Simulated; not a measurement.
# As13P3: band edges up the ladder

Aim: the gap, band edges and levels at named points of As13P3.

Program: an electronic-structure code. Level of theory: DFT PBE+D3(BJ), scalar-relativistic, plane waves, PAW. These are calculated values, not measurements.

That is the level of the relaxation; later steps name their own.

## 1. The structure to begin with

It takes space group P1 (No. 1, triclinic). Conventional cell: a = 7.351 Å, b = 7.351 Å, c = 7.557 Å, α = 67.76°, β = 67.76°, γ = 77.08°. As (site symmetry 1) has 2 As at 2.33 Å and 1 P at 2.35 Å as nearest neighbours. As (site symmetry 1) has 3 As at 2.33 to 2.35 Å as nearest neighbours. As (site symmetry 1) has 2 P at 2.33 Å and 1 As at 2.35 Å as nearest neighbours. Around As (site symmetry 1) lie 1 P at 2.33 Å and 2 As at 2.33 to 2.35 Å. P (site symmetry 1) is surrounded by 1 P at 2.33 Å and 2 As at 2.33 to 2.35 Å. Only part of the 16 independent sites is listed.

Coordinates:

```
As P
1.0
     1.73409    5.48190    4.57972
     1.73409    5.48190   -4.57972
    -5.20226    5.48190    0.00000
As P
13 3
Direct
  0.11656 0.03587 0.05081
  0.61655 0.53587 0.05081
  0.86655 0.78587 0.55081
  0.36656 0.28587 0.55081
  0.58913 0.00844 0.19919
  0.08912 0.50845 0.19919
  0.33913 0.75845 0.69919
  0.13345 0.21413 0.44919
  0.38344 0.46413 0.94919
  0.66087 0.24155 0.30081
  0.16087 0.74155 0.30081
  0.41087 0.99155 0.80081
  0.91087 0.49156 0.80081
  0.83913 0.25844 0.69919
  0.63345 0.71413 0.44919
  0.88345 0.96413 0.94919
```

## 2. A first look at the start

File input.yaml:

```yaml
crystal:
  lattice:
    - [1.73408791, 5.48190137, 4.5797197]
    - [1.73408791, 5.48190137, -4.5797197]
    - [-5.20226374, 5.48190137, 0.0]
  atoms:
    - { symbol: As, position: [0.116555, 0.035875, 0.05081] }
    - { symbol: As, position: [0.616555, 0.535875, 0.05081] }
    - { symbol: As, position: [0.866555, 0.785875, 0.55081] }
    - { symbol: As, position: [0.366555, 0.285875, 0.55081] }
    - { symbol: As, position: [0.589125, 0.008445, 0.19919] }
    - { symbol: As, position: [0.089125, 0.508445, 0.19919] }
    - { symbol: As, position: [0.339125, 0.758445, 0.69919] }
    - { symbol: P, position: [0.839125, 0.258445, 0.69919] }
    - { symbol: As, position: [0.133445, 0.214125, 0.44919] }
    - { symbol: P, position: [0.633445, 0.714125, 0.44919] }
    - { symbol: P, position: [0.883445, 0.964125, 0.94919] }
    - { symbol: As, position: [0.383445, 0.464125, 0.94919] }
    - { symbol: As, position: [0.660875, 0.241555, 0.30081] }
    - { symbol: As, position: [0.160875, 0.741555, 0.30081] }
    - { symbol: As, position: [0.410875, 0.991555, 0.80081] }
    - { symbol: As, position: [0.910875, 0.491555, 0.80081] }
basis:
  ecutwfc: 420
kpoints:
  mp_grid: { grid: [4, 4, 4] }
hamiltonian:
  xc: pbe
  dispersion: d3bj
scf:
  occupations: { method: gaussian, width: 0.1 }
output:
  forces: true
  stress: true
  eigenvalues: true
```

Run with:

```bash
dft run input.yaml --threads 4 --pin off --max-ram 10240MiB --backend cpu --events-out ev --progress --plain --runs-dir out
```

The program printed, cut to the lines that bear on the results:

```text
Warning: RAYON_NUM_THREADS=4 ignored (pool sized by the plan → 4); use --threads N
[...]
Pseudopotentials: kind: paw
Pseudopotential: As, paw, valence charge 15, recommended cutoff 420 eV (normal), As.paw
Pseudopotential: P, paw, valence charge 5, recommended cutoff 420 eV (normal), P.paw
Functional definition: PBE
[...]
Crystal: 16 atoms, lattice volume = 348.282 Å³
Basis set: ecut = 420 eV, 6793 PW (Γ), exchange–correlation on 100×100×108 points (8 copies of the dense FFT grid, shifted against one another)
Bands: 126, of which v1, the nominal top of the filled ones, is band 105 counted from 1 (104 counted from 0)
Symmetry: 1 space group operations
Space group: P1 (ITA 1), of the structure as read, at distance tolerance 7.0e-5 Å
[...]
Entropy (-TS):   -0.000843 eV (-0.053 meV/atom)
Fermi energy:    9.864813 eV
[...]
--- Forces (eV/Å), atoms counted from 1 ---
  atom   1  As     0.03231388     0.41469902    -2.09371506
  atom   2  As     0.00504558     1.53246060    -1.69554534
  atom   3  As    -0.01496066     0.41713374    -2.07221183
  atom   4  As    -0.02015308     1.56136735    -1.72301476
  atom   5  As     0.02623431    -1.64514727    -0.09587660
  atom   6  As    -0.02444431    -1.53520458    -1.82380500
  atom   7  As     0.90584777    -1.59797561    -0.94777793
  atom   8  P     -0.80079549    -0.35940876     0.24126652
[...]
--- Stress (GPa, compression-positive) ---
        9.485028       0.005425      -0.096186
        0.005425       7.361793      -0.300267
       -0.096186      -0.300267       8.607768
  P = ⅓ Tr σ = 8.4849 GPa (84.849 kbar)
--- Band table (eV; the first three rows and the last of 36) ---
[...]
```

Run time: 73 s. Hardware: 4 threads of Arm Neoverse N1, shared host; peak memory 1.7 GiB.

From the probe: pressure 8.5 GPa, largest force 2.38 eV/Å, gap on this mesh 0.19 eV. With stress or forces this large, a rough relaxation on a coarse mesh goes ahead of the careful one.

## 3. A loose first relaxation

Edit input.yaml of step 2 so:

```diff
@@ -35 +35,6 @@
   eigenvalues: true
+relax:
+  adjacent_minimum: "off"
+  f_tol: 0.05
+  max_steps: 80
+  cell: { stress_tol: 0.5 }
```

Run with:

```bash
dft run input.yaml --threads 4 --pin off --max-ram 10240MiB --backend cpu --events-out ev --progress --plain --runs-dir out
```

The program printed:

```text
Warning: RAYON_NUM_THREADS=4 ignored (pool sized by the plan → 4); use --threads N
Engine: dft, aarch64-unknown-linux-gnu
[... 4 set-up lines as earlier in the session ...]
  parameter kappa = 0.804
  parameter beta = 0.06672455060314922
  exchange = pbe_x(kappa = kappa, mu = beta*pi^2/3)
  correlation = pbe_c(beta = beta)
Crystal: 16 atoms, lattice volume = 348.282 Å³
Basis set: ecut = 420 eV, 6793 PW (Γ), exchange–correlation on 100×100×108 points (8 copies of the dense FFT grid, shifted against one another)
Bands: 126, of which v1, the nominal top of the filled ones, is band 105 counted from 1 (104 counted from 0)
[... 2 set-up lines as earlier in the session ...]
k-points: 36 of 64 (time reversal used)
Non-local potential: As, projectors of the file, l = 0: 2, l = 1: 2, l = 2: 3, l = 3: 1
Non-local potential: P, projectors of the file, l = 0: 2, l = 1: 2, l = 2: 2
PAW form: soft (Blöchl's): semilocal exchange-correlation on the pseudo side does not see the compensation charge
PAW one-centre angular grid: As, 590 points (default); XC on 64 Gauss nodes
PAW one-centre angular grid: P, 110 points (default); XC on 64 Gauss nodes
Initial density: superposition of atomic densities (neutral atoms: chi_scale 0, normalization atom), corrected by the library's trained network
Initial wavefunctions: pseudopotential atomic-orbital guess
Functional: x = pbe(κ = 0.804, μ = 0.2195149727645171), c = pbe(β = 0.06672455060314922)
SCF iter   1: F=—  HF=-65400.396387 eV  |F-HF|=—  |Δ(HF+E_count)|=         —  Δρ=1.61e-3  dr2=8.47e-3  ethr=1.77e-3  ⟨swp⟩=7.2  Hψ=18096  notcnv=0  defer=9
preconditioner: auto → Resta (q_TF=auto, 2.508 Å⁻¹)  ε∞=4.6  [insulator: Δε(μ)=0.190 eV  Ē_g=9.427 eV  σ=0.100 eV  W_gap=0.82  n_scr=90 (ndim 8)  ℏωp=17.8 eV  f_vac=0.003  D(μ)=0.17/eV (n_scr^D=0)  ε∞_Penn≈4.6]
SCF iter   2: F=—  HF=-65400.386434 eV  |F-HF|=—  |Δ(HF+E_count)|=   9.95e-3  Δρ=9.63e-4  dr2=2.65e-3  ethr=4.03e-6  ⟨swp⟩=3.0  Hψ=9677  notcnv=0  defer=16
SCF iter   3: F=—  HF=-65400.386763 eV  |F-HF|=—  |Δ(HF+E_count)|=   3.29e-4  Δρ=4.20e-4  dr2=4.61e-4  ethr=1.26e-6  ⟨swp⟩=2.0  Hψ=7820  notcnv=0  defer=16
SCF iter   4: F=—  HF=-65400.386908 eV  |F-HF|=—  |Δ(HF+E_count)|=   1.45e-4  Δρ=1.13e-4  dr2=5.24e-5  ethr=2.19e-7  ⟨swp⟩=2.3  Hψ=6364  notcnv=0  defer=16
SCF iter   5: F=—  HF=-65400.386975 eV  |F-HF|=—  |Δ(HF+E_count)|=   6.68e-5  Δρ=3.21e-5  dr2=4.52e-6  ethr=2.50e-8  ⟨swp⟩=2.0  Hψ=7741  notcnv=0  defer=16
SCF iter   6: F=—  HF=-65400.386977 eV  |F-HF|=—  |Δ(HF+E_count)|=   2.06e-6  Δρ=8.62e-6  dr2=4.55e-7  ethr=2.15e-9  ⟨swp⟩=2.0  Hψ=7818  notcnv=0  defer=16
SCF iter   7: F=-65400.386977 eV  HF=-65400.386977 eV  |F-HF|=6.39e-8  |Δ(HF+E_count)|=   8.67e-8  Δρ=3.56e-6  dr2=7.66e-8  ethr=4.76e-11  ⟨swp⟩=11.0  Hψ=23597  notcnv=0
SCF 1 converged in 7 iterations: F = -65400.386977 eV  dr2 = 7.66e-8
relax step   1: F+E_penalty+E_count = -65400.38697684 eV  Δ(F+E_penalty+E_count) = +0.000e0 eV  max|allowed force component| = 2.095e0 eV/Å  Δτ_max = 0.0000 Å  P = +8.485 GPa  Ω = 348.282 Å³  (7 SCF iters, dr2 threshold 1.00e-7 eV, accepted)
[... from here on, the SCF cycles and remarks between the steps are left out ...]
relax step   2: F+E_penalty+E_count = -65402.22125717 eV  Δ(F+E_penalty+E_count) = -1.834e0 eV  max|allowed force component| = 4.591e-1 eV/Å  Δτ_max = 0.1882 Å  P = +2.368 GPa  Ω = 334.132 Å³  energy of the carried Pulay correction = +2.048e-3 eV  (7 SCF iters, dr2 threshold 1.60e-6 eV, accepted)
relax step   3: F+E_penalty+E_count = -65402.37894672 eV  Δ(F+E_penalty+E_count) = -1.577e-1 eV  max|allowed force component| = 2.264e-1 eV/Å  Δτ_max = 0.0625 Å  P = -0.629 GPa  Ω = 353.290 Å³  energy of the carried Pulay correction = -7.051e-4 eV  (6 SCF iters, dr2 threshold 1.60e-6 eV, accepted)
relax step   4: F+E_penalty+E_count = -65402.44379424 eV  Δ(F+E_penalty+E_count) = -6.485e-2 eV  max|allowed force component| = 2.334e-1 eV/Å  Δτ_max = 0.0995 Å  P = -0.102 GPa  Ω = 342.373 Å³  energy of the carried Pulay correction = +8.452e-4 eV  (6 SCF iters, dr2 threshold 1.60e-6 eV, accepted)
relax step   5: F+E_penalty+E_count = -65402.43122490 eV  Δ(F+E_penalty+E_count) = +1.257e-2 eV  max|allowed force component| = 1.941e-1 eV/Å  Δτ_max = 0.0704 Å  P = +0.521 GPa  Ω = 331.832 Å³  energy of the carried Pulay correction = +2.389e-3 eV  (7 SCF iters, dr2 threshold 1.60e-6 eV, rejected (line search))
relax step   6: F+E_penalty+E_count = -65402.46639059 eV  Δ(F+E_penalty+E_count) = -2.260e-2 eV  max|allowed force component| = 5.077e-2 eV/Å  Δτ_max = 0.0281 Å  P = -0.052 GPa  Ω = 338.227 Å³  energy of the carried Pulay correction = +1.447e-3 eV  (8 SCF iters, accepted)
relax step   7: F+E_penalty+E_count = -65402.46725426 eV  Δ(F+E_penalty+E_count) = -8.637e-4 eV  max|allowed force component| = 2.074e-2 eV/Å  Δτ_max = 0.0123 Å  P = -0.003 GPa  Ω = 337.815 Å³  energy of the carried Pulay correction = +1.507e-3 eV  (5 SCF iters, dr2 threshold 1.61e-7 eV, accepted)
relax step   8: F+E_penalty+E_count = -65402.46720405 eV  Δ(F+E_penalty+E_count) = +5.021e-5 eV  max|allowed force component| = 2.068e-2 eV/Å  Δτ_max = 0.0000 Å  P = +0.001 GPa  Ω = 337.815 Å³  stress off target by 5.09e-2 GPa  SCF on the basis re-selected at this cell (its energy is not comparable with the rows above)  (4 SCF iters)
basis re-selected at this cell: Δ(F+E_penalty+E_count) = +5.021e-5 eV, ΔP = +0.004 GPa vs the last step (what re-selecting the basis moved, of the pressure what is left beyond the Pulay correction that the steps carried, after the strain that the cell walked since its last selection, with what the two solves' SCF thresholds leave and, on support functions, any second-order correction that the steps lacked; it is no measure of the basis error at this ecutwfc). The dense FFT grid was sized anew with the basis: this SCF ran on 48×48×54 points, the steps before it on 50×50×54, so part of this shift can come from that change (see relax.cell in the input reference). This SCF's stress stands 5.09e-2 GPa from its target on what of the cell is left free (relax.cell.stress_tol is 5.00e-1 GPa) and its largest allowed force component is 2.07e-2 eV/Å (relax.f_tol is 5.00e-2 eV/Å): within both
SCF converged after 4 iterations
Free energy (F): -65402.467204 eV
Harris-Foulkes:  -65402.467204 eV  (|F-HF|=1.83e-9)
Internal energy: -65402.463951 eV  (E = F + TS)
E sigma→0 (E₀):  -65402.465577 eV
Entropy (-TS):   -0.003253 eV (-0.203 meV/atom)
Fermi energy:    9.916503 eV
--- Per-component energies (eV) ---
  E_band       = -3093.041262
  E_kinetic    = 1544.157330
  E_local      = -23940.377238  (includes V_loc(G=0)·N_el)
  E_nonlocal   = -8616.663104
  E_hartree    = 13063.494793
  E_xc         = -1214.615253
  E_vxc        = -1212.373427  (∫ρ·V_xc dr)
  E_paw        = -25558.343897  (= ΣΔE_a)
  E_vpaw       = 3005.219981  (= ΣTr[D̂ρ^β])
  E_aug_tail   = 0.000106  (compensation charges beyond the density's cutoff)
  E_ewald      = -20673.577580
  E_disp       = -6.539107  (pairwise vdW)
  E_smearing   = -0.003253  (= −TS)
  E_closure    = -0.000000  (closes the sum)
  Σ components = -65402.467204   (vs F -65402.467204, Δ=0.00e0)
--- Forces (eV/Å), atoms counted from 1 ---
  atom   1  As    -0.00133394    -0.00154086     0.00923452
  atom   2  As    -0.00306312     0.00207945     0.00138941
  atom   3  As     0.00617312     0.00275818     0.02068195
  atom   4  As    -0.00075672     0.00327336     0.00305606
  atom   5  As     0.00476985     0.01007341     0.00058040
  atom   6  As     0.00696634    -0.00291297    -0.00896197
  atom   7  As     0.00596980    -0.00464036     0.00414988
  atom   8  P      0.01638817     0.00157278    -0.00994280
  atom   9  As    -0.00307698     0.00208242     0.01579232
  atom  10  P     -0.01222301    -0.00325683    -0.00365177
  atom  11  P     -0.00307215    -0.00438998     0.00730466
  atom  12  As    -0.01009682     0.00175928     0.01572576
  atom  13  As    -0.00190119    -0.00291054    -0.01290497
  atom  14  As    -0.00482246    -0.00107257    -0.01522190
  atom  15  As    -0.00132959     0.00122011    -0.01786939
  atom  16  As     0.00140871    -0.00409333    -0.00936102
  max |Σ_I F_I| component: 1.53e-6 eV/Å
--- Stress (GPa, compression-positive) ---
        0.034984      -0.002804      -0.026216
       -0.002804      -0.025452      -0.029907
       -0.026216      -0.029907      -0.005684
  P = ⅓ Tr σ = 0.0013 GPa (0.013 kbar)
--- Band table (eV; the first three rows and the last of 36) ---
  k-point 0: bands = ["-26.1707", "-26.1682", "-26.1617", "-26.1454", "-26.1303", "-26.1282", "-26.1272", "-26.1202", "-26.1190", "-26.1159", "-26.1140", "-26.1122", "-26.1098", "-26.1041", "-26.1029", "-26.0980", "-26.0953", "-26.0900", "-26.0849", "-26.0814", "-26.0801", "-26.0760", "-26.0730", "-26.0721", "-26.0690", "-26.0686", "-26.0626", "-26.0603", "-26.0567", "-26.0559", "-26.0519", "-26.0482", "-26.0456", "-26.0429", "-26.0422", "-26.0398", "-26.0371", "-26.0324", "-26.0306", "-26.0274", "-26.0263", "-26.0248", "-26.0211", "-26.0203", "-26.0163", "-26.0139", "-26.0099", "-26.0081", "-26.0063", "-26.0003", "-25.9965", "-25.9920", "-25.9888", "-25.9882", "-25.9851", "-25.9823", "-25.9774", "-25.9756", "-25.9740", "-25.9730", "-25.9617", "-25.9610", "-25.9575", "-25.9525", "-25.9397", "-5.0330", "-2.9521", "-2.8387", "-2.8357", "-2.8231", "-2.4986", "-2.4813", "-2.0218", "-0.1134", "-0.0296", "0.1723", "0.1952", "0.4367", "0.7311", "0.8884", "3.6131", "4.3170", "4.4617", "4.4905", "4.6786", "4.6907", "5.5722", "6.0031", "6.1173", "6.5318", "7.1918", "7.2726", "7.2950", "7.4022", "7.4592", "7.5174", "7.5686", "7.6760", "7.7420", "7.7847", "8.5328", "8.5687", "8.6123", "8.6634", "8.9358", "10.7221", "10.7834", "11.1547", "11.2019", "11.6274", "11.6930", "11.7596", "11.8760", "11.9454", "12.0910", "12.4252", "13.1151", "13.2215", "13.2518", "13.3015", "13.3254", "13.3822", "13.4995", "14.7905", "14.8378", "14.8637"]
[... 3 lines left out ...]
--- Relaxed structure (7 steps of the walk, 6 accepted, 1 SCFs on fresh bases) ---
  F+E_penalty+E_count = -65402.46720405 eV   max|allowed force component| = 2.068e-2 eV/Å   (the final SCF, on the basis selected at the relaxed cell)
  cell:  # Å, volume = 337.8148 Å³
    - [1.8278387462527443, 5.370325126984814, 4.33812929673534]
    - [1.8269500017288416, 5.3382957170808725, -4.2994537360527305]
    - [-5.477573131930482, 5.352852142189546, 0.018664743021487424]
  atoms:
    - { symbol: As, position: [0.10891844445569956, 0.058043455105015115, 0.05177265810705256] }
    - { symbol: As, position: [0.6097068641417178, 0.5572926748227254, 0.05783335332158628] }
    - { symbol: As, position: [0.8556729774023353, 0.8062946062538411, 0.5558038654116365] }
    - { symbol: As, position: [0.3610062600309487, 0.30839572786778485, 0.5564270936159991] }
    - { symbol: As, position: [0.5815526020105279, 0.0009979615582327295, 0.1923661914754234] }
    - { symbol: As, position: [0.06020037924901564, 0.5126170536405478, 0.19247911996125946] }
    - { symbol: As, position: [0.3312044501751033, 0.7568349020115145, 0.681043503122719] }
    - { symbol: P, position: [0.8265704095661994, 0.25388155674089524, 0.710209411509102] }
    - { symbol: As, position: [0.12308104251472862, 0.194308270009664, 0.4541449279606213] }
    - { symbol: P, position: [0.6456655777399304, 0.6984890349169413, 0.44250202398575744] }
    - { symbol: P, position: [0.8884832669322503, 0.963242889083697, 0.9378883398572626] }
    - { symbol: As, position: [0.3882058848775925, 0.4379841757011869, 0.943473170530035] }
    - { symbol: As, position: [0.6817009152852914, 0.23902765126977588, 0.30883306362100127] }
    - { symbol: As, position: [0.1766515695912133, 0.7389533760376246, 0.3038022786853824] }
    - { symbol: As, position: [0.432555195353201, 0.9874963103145054, 0.8045482977672501] }
    - { symbol: As, position: [0.9288241606742424, 0.48614035466604816, 0.8068727010679103] }
```

Run time: 14 min. Hardware: 4 threads of Arm Neoverse N1, shared host; peak memory 1.9 GiB.

The steps of the relaxation:

```csv
step,energy from step 1 (eV/cell),largest force component (eV/Å),pressure (GPa),volume (Å³)
1,0.0000,2.0947,8.48,348.28
2,-1.8343,0.4591,2.37,334.13
3,-1.9920,0.2264,-0.63,353.29
4,-2.0568,0.2334,-0.10,342.37
5,-2.0442,0.1941,0.52,331.83
6,-2.0794,0.0508,-0.05,338.23
7,-2.0803,0.0207,0.00,337.81
8,-2.0802,0.0207,0.00,337.81
```

Step 1 is the start. Step 8 repeats the geometry before it on a plane-wave basis chosen anew for that cell, so its energy need not be comparable with the rows above. Step 5 was tried and not accepted.

|  | before | after | change |
| --- | --- | --- | --- |
| a (Å) | 7.351 | 7.141 | -2.8 % |
| b (Å) | 7.351 | 7.094 | -3.5 % |
| c (Å) | 7.557 | 7.659 | +1.3 % |
| α (°) | 67.76 | 70.11 | +3.5 % |
| β (°) | 67.76 | 69.88 | +3.1 % |
| γ (°) | 77.08 | 74.71 | -3.1 % |
| volume (Å³/atom) | 21.77 | 21.11 | -3.0 % |
| shortest distance (Å) | 2.326 | 2.256 | -3.0 % |
| space group (0.01 Å) | P1 | P1 | same |

(Part 1 of 4 ends here.)
